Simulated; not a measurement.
**AlCl2FH2O: two geometries relaxed**

Aim: relax the geometries before and after the reaction (ligand exchange), and see whether they are two minima and how far apart in energy. Meant to form: Al1–Cl6, H7–O2; to break: Al1–O2, H7–Cl6. The start is a guess near the saddle point, from which both ends are pulled out.

Method: RKS PBE-D4/6-31G*.

## Step 1: Starting point

Bond lengths: Al1–O2 2.130 Å, O2–H3 1.010 Å, Al1–Cl4 2.230 Å, Al1–F5 1.690 Å, Al1–Cl6 2.530 Å. Angles: Al1–O2–H3 109.5°, O2–Al1–Cl4 120.0°, O2–Al1–F5 120.0°, O2–Al1–Cl6 71.6°, Cl4–Al1–F5 120.0°, Cl4–Al1–Cl6 88.5°, F5–Al1–Cl6 110.0°.

Structure file:

```xyz
7

Al    0.0000    0.0000    0.0000
O     0.0000    0.0000    2.1300
H    -0.9095   -0.2814    2.4671
Cl    1.9312    0.0000   -1.1150
F    -1.4635    0.0000   -0.8450
Cl    0.5396    2.3395    0.7978
H     0.2842    1.2321    1.9417
```

## Step 2: Pulling towards end A

Springs on the bonds that form and break draw the guess towards this end; the thresholds are loose.

input.yaml

```yaml
crystal:
  periodic: [false, false, false]
  atoms:
    - { symbol: Al, position_ang: [0.0, 0.0, 0.0] }
    - { symbol: O, position_ang: [0.0, 0.0, 2.13] }
    - { symbol: H, position_ang: [-0.9095, -0.2814, 2.4671] }
    - { symbol: Cl, position_ang: [1.9312, 0.0, -1.115] }
    - { symbol: F, position_ang: [-1.4635, 0.0, -0.845] }
    - { symbol: Cl, position_ang: [0.5396, 2.3395, 0.7978] }
    - { symbol: H, position_ang: [0.2842, 1.2321, 1.9417] }
basis:
  gaussian: { orbitals: "6-31G*" }
hamiltonian:
  xc: pbe
  dispersion: d4
relax:
  f_tol: 0.15
  max_steps: 25
  restrain:
    - { distance: [0, 5], at: 3.43, k: 30.0 }
    - { distance: [6, 1], at: 2.21, k: 30.0 }
    - { distance: [0, 1], at: 1.78, k: 30.0 }
    - { distance: [6, 5], at: 1.37, k: 30.0 }
```

Run with:

```sh
$ dft run input.yaml --threads 2 --pin off --max-ram 3072MiB --backend cpu --events-out ev --progress --plain --runs-dir out
```

Output, cut to the lines that bear on the results:

```text
Warning: RAYON_NUM_THREADS=2 ignored (pool sized by the plan → 2); use --threads N
[...]
Functional definition: PBE
[...]
1013 factors; their error is unknown
[...]
mean field -36423.16969338 eV, -1338.5267977207 hartree, gradient 5.7e-5 eV, S^2 0.000000; 0 other end points of the search recorded, 0 dependent functions left out
[...]
reference -36423.16973775 eV, -1338.5267993510 hartree; 33, 33 occupied and 58, 58 virtual orbitals, 1013 factors
relax step   1: F+E_penalty+E_count = -36423.33958833 eV  Δ(F+E_penalty+E_count) = +0.000e0 eV  max|allowed force component| = 2.211e0 eV/Å  E_restraint = 27.88761460 eV  max|allowed force component, restraints' pulls added| = 3.102e1 eV/Å  Δτ_max = 0.0000 Å  (26 SCF iters, accepted)
[...]
relax step   5: F+E_penalty+E_count = -36423.78528534 eV  Δ(F+E_penalty+E_count) = -2.002e-1 eV  max|allowed force component| = 9.409e-1 eV/Å  E_restraint = 0.02167353 eV  max|allowed force component, restraints' pulls added| = 3.306e-1 eV/Å  Δτ_max = 0.1995 Å  (33 SCF iters, accepted)
[...]
relax step   6: F+E_penalty+E_count = -36423.84044983 eV  Δ(F+E_penalty+E_count) = -5.516e-2 eV  max|allowed force component| = 8.763e-1 eV/Å  E_restraint = 0.01786019 eV  max|allowed force component, restraints' pulls added| = 9.721e-2 eV/Å  Δτ_max = 0.1989 Å  (29 SCF iters, accepted)
  distance Al 0 - Cl 5 = 3.4256 Å
  distance H 6 - O 1 = 2.2043 Å
  distance Al 0 - O 1 = 1.7589 Å
  distance H 6 - Cl 5 = 1.3437 Å
1013 factors; their error is unknown
[...]
mean field -36423.67879747 eV, -1338.5455069507 hartree, gradient 1.1e-5 eV, S^2 0.000000; 1 other end points of the search recorded, 0 dependent functions left out
[...]
reference -36423.67884297 eV, -1338.5455086230 hartree; 33, 33 occupied and 58, 58 virtual orbitals, 1013 factors
Total energy: -36423.84049534 eV, -1338.5514492379 hartree
Atom 0 at    -0.045988    -0.224461     0.014033 Å, force     0.062482     0.066501     0.720601 eV/Å
Atom 1 at     0.001121    -0.326960     1.769290 Å, force    -0.004084     0.299290    -0.609193 eV/Å
Atom 2 at    -0.863984    -0.372190     2.221967 Å, force     0.010875    -0.016359    -0.052303 eV/Å
Atom 3 at     1.771865    -0.354627    -0.999016 Å, force     0.033910    -0.002228    -0.026291 eV/Å
Atom 4 at    -1.492820    -0.180295    -0.795388 Å, force    -0.044250     0.005939     0.004166 eV/Å
Atom 5 at     0.520791     2.934410     1.212061 Å, force    -0.065338    -0.876345     0.404623 eV/Å
Atom 6 at     0.491015     1.814324     1.953655 Å, force     0.006404     0.523202    -0.441604 eV/Å
Dipole moment:    -0.314196    -0.231659     0.390205 e Å
```

Run time: 10 s. Hardware: 2 threads of AMD EPYC 7B13 (Zen 3), shared host; peak memory 0.17 GiB.

The steps of the relaxation:

```
step  energy from step 1 (eV)  largest force component (eV/Å)
   1                   0.0000                          2.2112
   2                   0.2430                          2.2580
   3                   0.1069                          1.7569
   4                  -0.2455                          1.3097
   5                  -0.4457                          0.9409
   6                  -0.5009                          0.8763
```

Step 1 is the start. Energies and forces in the table leave out the springs, which the log lists apart; the run stops on the force with the springs' pull added.

After: Bond lengths: Al1–O2 1.759 Å, O2–H3 0.977 Å, Al1–Cl4 2.085 Å, Al1–F5 1.658 Å, Cl6–H7 1.344 Å. Angles: Al1–O2–H3 116.2°, O2–Al1–Cl4 117.2°, O2–Al1–F5 120.8°, Cl4–Al1–F5 121.7°.

Pairs that crossed the distance rule for bonds on the way: came closer Cl6–H7; moved apart Al1–Cl6.

## Step 3: Relaxing end A

It starts where the restrained run ended.

input.yaml

```yaml
crystal:
  periodic: [false, false, false]
  atoms:
    - { symbol: Al, position_ang: [-0.045988, -0.224461, 0.014033] }
    - { symbol: O, position_ang: [0.001121, -0.32696, 1.76929] }
    - { symbol: H, position_ang: [-0.863984, -0.37219, 2.221967] }
    - { symbol: Cl, position_ang: [1.771865, -0.354627, -0.999016] }
    - { symbol: F, position_ang: [-1.49282, -0.180295, -0.795388] }
    - { symbol: Cl, position_ang: [0.520791, 2.93441, 1.212061] }
    - { symbol: H, position_ang: [0.491015, 1.814324, 1.953655] }
basis:
  gaussian: { orbitals: "6-31G*" }
hamiltonian:
  xc: pbe
  dispersion: d4
relax:
  f_tol: 0.03
  max_steps: 50
```

Run with:

```sh
$ dft run input.yaml --threads 2 --pin off --max-ram 3072MiB --backend cpu --events-out ev --progress --plain --runs-dir out
```

Output:

```text
Warning: RAYON_NUM_THREADS=2 ignored (pool sized by the plan → 2); use --threads N
The last accepted step is kept in <dir> (removed where the run ends without a failure and the disk answers)
Engine: dft, x86_64-unknown-linux-gnu
[... 1 set-up line as earlier in the session ...]
  parameter kappa = 0.804
  parameter beta = 0.06672455060314922
  exchange = pbe_x(kappa = kappa, mu = beta*pi^2/3)
  correlation = pbe_c(beta = beta)
1013 factors; their error is unknown
mean field evaluation 1: about -36415.8162 eV, gradient 6.7e1 eV
mean field evaluation 2: about -36364.5999 eV, gradient 1.6e2 eV
mean field evaluation 4: about -36423.3038 eV, gradient 1.6e1 eV
mean field evaluation 8: about -36423.7126 eV, gradient 7.2e-2 eV
mean field evaluation 16: about -36423.6788 eV, gradient 1.4e-5 eV
mean field -36423.67882937 eV, -1338.5455081232 hartree, gradient 1.4e-5 eV, S^2 0.000000; 0 other end points of the search recorded, 0 dependent functions left out
the calculation of the forces begins
reference -36423.67887452 eV, -1338.5455097822 hartree; 33, 33 occupied and 58, 58 virtual orbitals, 1013 factors
relax step   1: F+E_penalty+E_count = -36423.84048175 eV  Δ(F+E_penalty+E_count) = +0.000e0 eV  max|allowed force component| = 8.763e-1 eV/Å  Δτ_max = 0.0000 Å  (27 SCF iters, accepted)
these checks for a lower state are left out or cut short: starts, cluster_reference, orbital_swaps, neighbouring_geometries, increment
1013 factors; their error is unknown
mean field -36423.77497118 eV, -1338.5490412695 hartree, gradient 1.5e-5 eV, S^2 0.000000; 0 other end points of the search recorded, 0 dependent functions left out
the calculation of the forces begins
reference -36423.77501609 eV, -1338.5490429198 hartree; 33, 33 occupied and 58, 58 virtual orbitals, 1013 factors
relax step   2: F+E_penalty+E_count = -36423.94201625 eV  Δ(F+E_penalty+E_count) = -1.015e-1 eV  max|allowed force component| = 2.468e-1 eV/Å  Δτ_max = 0.1981 Å  (29 SCF iters, accepted)
these checks for a lower state are left out or cut short: starts, cluster_reference, orbital_swaps, neighbouring_geometries, increment
1013 factors; their error is unknown
mean field -36423.86162492 eV, -1338.5522257358 hartree, gradient 1.5e-5 eV, S^2 0.000000; 0 other end points of the search recorded, 0 dependent functions left out
the calculation of the forces begins
reference -36423.86166965 eV, -1338.5522273794 hartree; 33, 33 occupied and 58, 58 virtual orbitals, 1013 factors
relax step   3: F+E_penalty+E_count = -36424.03242437 eV  Δ(F+E_penalty+E_count) = -9.041e-2 eV  max|allowed force component| = 4.698e-1 eV/Å  Δτ_max = 0.1952 Å  (27 SCF iters, accepted)
these checks for a lower state are left out or cut short: starts, cluster_reference, orbital_swaps, neighbouring_geometries, increment
1013 factors; their error is unknown
mean field evaluation 32: about -36423.7803 eV, gradient 5.8e0 eV
mean field -36423.94201015 eV, -1338.5551798384 hartree, gradient 1.1e-5 eV, S^2 0.000000; 0 other end points of the search recorded, 0 dependent functions left out
the calculation of the forces begins
reference -36423.94205529 eV, -1338.5551814972 hartree; 33, 33 occupied and 58, 58 virtual orbitals, 1013 factors
relax step   4: F+E_penalty+E_count = -36424.11886603 eV  Δ(F+E_penalty+E_count) = -8.644e-2 eV  max|allowed force component| = 5.924e-1 eV/Å  Δτ_max = 0.1957 Å  (29 SCF iters, accepted)
these checks for a lower state are left out or cut short: starts, cluster_reference, orbital_swaps, neighbouring_geometries, increment
1013 factors; their error is unknown
mean field -36423.96538442 eV, -1338.5560388271 hartree, gradient 2.1e-5 eV, S^2 0.000000; 0 other end points of the search recorded, 0 dependent functions left out
the calculation of the forces begins
reference -36423.96542998 eV, -1338.5560405012 hartree; 33, 33 occupied and 58, 58 virtual orbitals, 1013 factors
relax step   5: F+E_penalty+E_count = -36424.14085924 eV  Δ(F+E_penalty+E_count) = -2.199e-2 eV  max|allowed force component| = 8.604e-1 eV/Å  Δτ_max = 0.1950 Å  (27 SCF iters, accepted)
these checks for a lower state are left out or cut short: starts, cluster_reference, orbital_swaps, neighbouring_geometries, increment
1013 factors; their error is unknown
mean field -36424.03780734 eV, -1338.5587003201 hartree, gradient 1.4e-5 eV, S^2 0.000000; 0 other end points of the search recorded, 0 dependent functions left out
the calculation of the forces begins
reference -36424.03785283 eV, -1338.5587019920 hartree; 33, 33 occupied and 58, 58 virtual orbitals, 1013 factors
relax step   6: F+E_penalty+E_count = -36424.21466223 eV  Δ(F+E_penalty+E_count) = -7.380e-2 eV  max|allowed force component| = 8.053e-1 eV/Å  Δτ_max = 0.0864 Å  (28 SCF iters, accepted)
these checks for a lower state are left out or cut short: starts, cluster_reference, orbital_swaps, neighbouring_geometries, increment
1013 factors; their error is unknown
mean field -36424.18540131 eV, -1338.5641242986 hartree, gradient 8.6e-6 eV, S^2 0.000000; 0 other end points of the search recorded, 0 dependent functions left out
the calculation of the forces begins
reference -36424.18544640 eV, -1338.5641259556 hartree; 33, 33 occupied and 58, 58 virtual orbitals, 1013 factors
relax step   7: F+E_penalty+E_count = -36424.36217887 eV  Δ(F+E_penalty+E_count) = -1.475e-1 eV  max|allowed force component| = 1.492e0 eV/Å  Δτ_max = 0.1949 Å  (32 SCF iters, accepted)
these checks for a lower state are left out or cut short: starts, cluster_reference, orbital_swaps, neighbouring_geometries, increment
1013 factors; their error is unknown
mean field evaluation 64: about -36424.4566 eV, gradient 8.4e-2 eV
mean field -36424.45666091 eV, -1338.5740929049 hartree, gradient 7.6e-6 eV, S^2 0.000000; 0 other end points of the search recorded, 0 dependent functions left out
the calculation of the forces begins
reference -36424.45670624 eV, -1338.5740945707 hartree; 33, 33 occupied and 58, 58 virtual orbitals, 1013 factors
relax step   8: F+E_penalty+E_count = -36424.63181757 eV  Δ(F+E_penalty+E_count) = -2.696e-1 eV  max|allowed force component| = 2.005e0 eV/Å  Δτ_max = 0.1951 Å  (32 SCF iters, accepted)
these checks for a lower state are left out or cut short: starts, cluster_reference, orbital_swaps, neighbouring_geometries, increment
1013 factors; their error is unknown
mean field -36424.85624193 eV, -1338.5887772367 hartree, gradient 2.6e-5 eV, S^2 0.000000; 0 other end points of the search recorded, 0 dependent functions left out
the calculation of the forces begins
reference -36424.85628717 eV, -1338.5887788991 hartree; 33, 33 occupied and 58, 58 virtual orbitals, 1013 factors
relax step   9: F+E_penalty+E_count = -36425.03066555 eV  Δ(F+E_penalty+E_count) = -3.988e-1 eV  max|allowed force component| = 1.024e0 eV/Å  Δτ_max = 0.2000 Å  (31 SCF iters, accepted)
these checks for a lower state are left out or cut short: starts, cluster_reference, orbital_swaps, neighbouring_geometries, increment
1013 factors; their error is unknown
mean field -36425.01632600 eV, -1338.5946602175 hartree, gradient 1.4e-5 eV, S^2 0.000000; 0 other end points of the search recorded, 0 dependent functions left out
the calculation of the forces begins
reference -36425.01637104 eV, -1338.5946618727 hartree; 33, 33 occupied and 58, 58 virtual orbitals, 1013 factors
relax step  10: F+E_penalty+E_count = -36425.19000646 eV  Δ(F+E_penalty+E_count) = -1.593e-1 eV  max|allowed force component| = 8.178e-1 eV/Å  Δτ_max = 0.1947 Å  (31 SCF iters, accepted)
these checks for a lower state are left out or cut short: starts, cluster_reference, orbital_swaps, neighbouring_geometries, increment
1013 factors; their error is unknown
mean field -36425.07834203 eV, -1338.5969392647 hartree, gradient 1.1e-5 eV, S^2 0.000000; 0 other end points of the search recorded, 0 dependent functions left out
the calculation of the forces begins
reference -36425.07838719 eV, -1338.5969409244 hartree; 33, 33 occupied and 58, 58 virtual orbitals, 1013 factors
relax step  11: F+E_penalty+E_count = -36425.25250373 eV  Δ(F+E_penalty+E_count) = -6.250e-2 eV  max|allowed force component| = 2.352e-1 eV/Å  Δτ_max = 0.1400 Å  (27 SCF iters, accepted)
these checks for a lower state are left out or cut short: starts, cluster_reference, orbital_swaps, neighbouring_geometries, increment
1013 factors; their error is unknown
mean field evaluation 96: about -36425.0843 eV, gradient 2.7e-4 eV
mean field -36425.08432736 eV, -1338.5971592215 hartree, gradient 1.6e-5 eV, S^2 0.000000; 0 other end points of the search recorded, 0 dependent functions left out
the calculation of the forces begins
reference -36425.08437226 eV, -1338.5971608716 hartree; 33, 33 occupied and 58, 58 virtual orbitals, 1013 factors
relax step  12: F+E_penalty+E_count = -36425.25740414 eV  Δ(F+E_penalty+E_count) = -4.900e-3 eV  max|allowed force component| = 6.080e-1 eV/Å  Δτ_max = 0.1015 Å  (27 SCF iters, accepted)
these checks for a lower state are left out or cut short: starts, cluster_reference, orbital_swaps, neighbouring_geometries, increment
1013 factors; their error is unknown
mean field -36425.09670040 eV, -1338.5976139224 hartree, gradient 2.4e-5 eV, S^2 0.000000; 0 other end points of the search recorded, 0 dependent functions left out
the calculation of the forces begins
reference -36425.09674530 eV, -1338.5976155724 hartree; 33, 33 occupied and 58, 58 virtual orbitals, 1013 factors
relax step  13: F+E_penalty+E_count = -36425.27019741 eV  Δ(F+E_penalty+E_count) = -1.279e-2 eV  max|allowed force component| = 4.781e-1 eV/Å  Δτ_max = 0.0421 Å  (26 SCF iters, accepted)
these checks for a lower state are left out or cut short: starts, cluster_reference, orbital_swaps, neighbouring_geometries, increment
1013 factors; their error is unknown
mean field -36425.09980632 eV, -1338.5977280629 hartree, gradient 1.4e-5 eV, S^2 0.000000; 0 other end points of the search recorded, 0 dependent functions left out
the calculation of the forces begins
reference -36425.09985131 eV, -1338.5977297163 hartree; 33, 33 occupied and 58, 58 virtual orbitals, 1013 factors
relax step  14: F+E_penalty+E_count = -36425.27263936 eV  Δ(F+E_penalty+E_count) = -2.442e-3 eV  max|allowed force component| = 1.992e-1 eV/Å  Δτ_max = 0.0606 Å  (27 SCF iters, accepted)
these checks for a lower state are left out or cut short: starts, cluster_reference, orbital_swaps, neighbouring_geometries, increment
1013 factors; their error is unknown
mean field -36425.10425917 eV, -1338.5978917022 hartree, gradient 2.1e-5 eV, S^2 0.000000; 0 other end points of the search recorded, 0 dependent functions left out
the calculation of the forces begins
reference -36425.10430402 eV, -1338.5978933504 hartree; 33, 33 occupied and 58, 58 virtual orbitals, 1013 factors
relax step  15: F+E_penalty+E_count = -36425.27768658 eV  Δ(F+E_penalty+E_count) = -5.047e-3 eV  max|allowed force component| = 1.213e-1 eV/Å  Δτ_max = 0.0301 Å  (26 SCF iters, accepted)
these checks for a lower state are left out or cut short: starts, cluster_reference, orbital_swaps, neighbouring_geometries, increment
1013 factors; their error is unknown
mean field -36425.10512510 eV, -1338.5979235244 hartree, gradient 7.2e-6 eV, S^2 0.000000; 0 other end points of the search recorded, 0 dependent functions left out
the calculation of the forces begins
reference -36425.10516979 eV, -1338.5979251667 hartree; 33, 33 occupied and 58, 58 virtual orbitals, 1013 factors
relax step  16: F+E_penalty+E_count = -36425.27846699 eV  Δ(F+E_penalty+E_count) = -7.804e-4 eV  max|allowed force component| = 5.421e-2 eV/Å  Δτ_max = 0.0754 Å  (26 SCF iters, accepted)
these checks for a lower state are left out or cut short: starts, cluster_reference, orbital_swaps, neighbouring_geometries, increment
1013 factors; their error is unknown
mean field evaluation 128: about -36425.1373 eV, gradient 1.1e-3 eV
mean field -36425.10536972 eV, -1338.5979325142 hartree, gradient 2.6e-5 eV, S^2 0.000000; 0 other end points of the search recorded, 0 dependent functions left out
the calculation of the forces begins
reference -36425.10541439 eV, -1338.5979341557 hartree; 33, 33 occupied and 58, 58 virtual orbitals, 1013 factors
relax step  17: F+E_penalty+E_count = -36425.27883820 eV  Δ(F+E_penalty+E_count) = -3.712e-4 eV  max|allowed force component| = 2.391e-2 eV/Å  Δτ_max = 0.0107 Å  (26 SCF iters, accepted)
1013 factors; their error is unknown
mean field -36425.10536972 eV, -1338.5979325142 hartree, gradient 2.6e-5 eV, S^2 0.000000; 1 other end points of the search recorded, 0 dependent functions left out
the calculation of the forces begins
reference -36425.10541439 eV, -1338.5979341557 hartree; 33, 33 occupied and 58, 58 virtual orbitals, 1013 factors
Total energy: -36425.27888287 eV, -1338.6043090048 hartree
Atom 0 at     0.171278     0.575300    -0.025102 Å, force     0.011428     0.018860    -0.013405 eV/Å
Atom 1 at     0.068205     0.006102     1.877173 Å, force    -0.023908    -0.015645     0.014417 eV/Å
Atom 2 at    -0.835620    -0.359574     2.010623 Å, force     0.007176    -0.005776     0.003975 eV/Å
Atom 3 at     1.793636    -0.468218    -0.881639 Å, force    -0.003349     0.001013     0.002181 eV/Å
Atom 4 at    -1.378851     0.062697    -0.404199 Å, force     0.003765    -0.001145     0.009955 eV/Å
Atom 5 at     0.430783     2.659656     0.363493 Å, force     0.001180     0.003578    -0.010483 eV/Å
Atom 6 at     0.132569     0.814238     2.436254 Å, force     0.003709    -0.000885    -0.006641 eV/Å
Dipole moment:    -0.370100    -0.171117     1.000966 e Å
```

Run time: 27 s. Hardware: 2 threads of AMD EPYC 7B13 (Zen 3), shared host; peak memory 0.17 GiB.

Step by step:

```csv
step,energy from step 1 (eV),largest force component (eV/Å)
1,0.0000,0.8763
2,-0.1015,0.2468
3,-0.1919,0.4698
4,-0.2784,0.5924
5,-0.3004,0.8604
6,-0.3742,0.8053
7,-0.5217,1.4918
8,-0.7913,2.0052
9,-1.1902,1.0238
10,-1.3495,0.8178
11,-1.4120,0.2352
12,-1.4169,0.6080
13,-1.4297,0.4781
14,-1.4322,0.1992
15,-1.4372,0.1213
16,-1.4380,0.0542
17,-1.4384,0.0239
```

Step 1 is the start.

After: Bond lengths: Al1–O2 1.988 Å, O2–H3 0.984 Å, Al1–Cl4 2.111 Å, Al1–F5 1.676 Å, Al1–Cl6 2.136 Å, O2–H7 0.985 Å. Angles: Al1–O2–H3 106.5°, Al1–O2–H7 107.7°, H3–O2–H7 106.7°, O2–Al1–Cl4 106.7°, O2–Al1–F5 94.6°, O2–Al1–Cl6 96.4°, Cl4–Al1–F5 117.9°, Cl4–Al1–Cl6 117.6°, F5–Al1–Cl6 116.9°.

Pairs that crossed the distance rule for bonds on the way: came closer Al1–Cl6, O2–H7; moved apart Cl6–H7.

(Continued in part 2 of 2.)
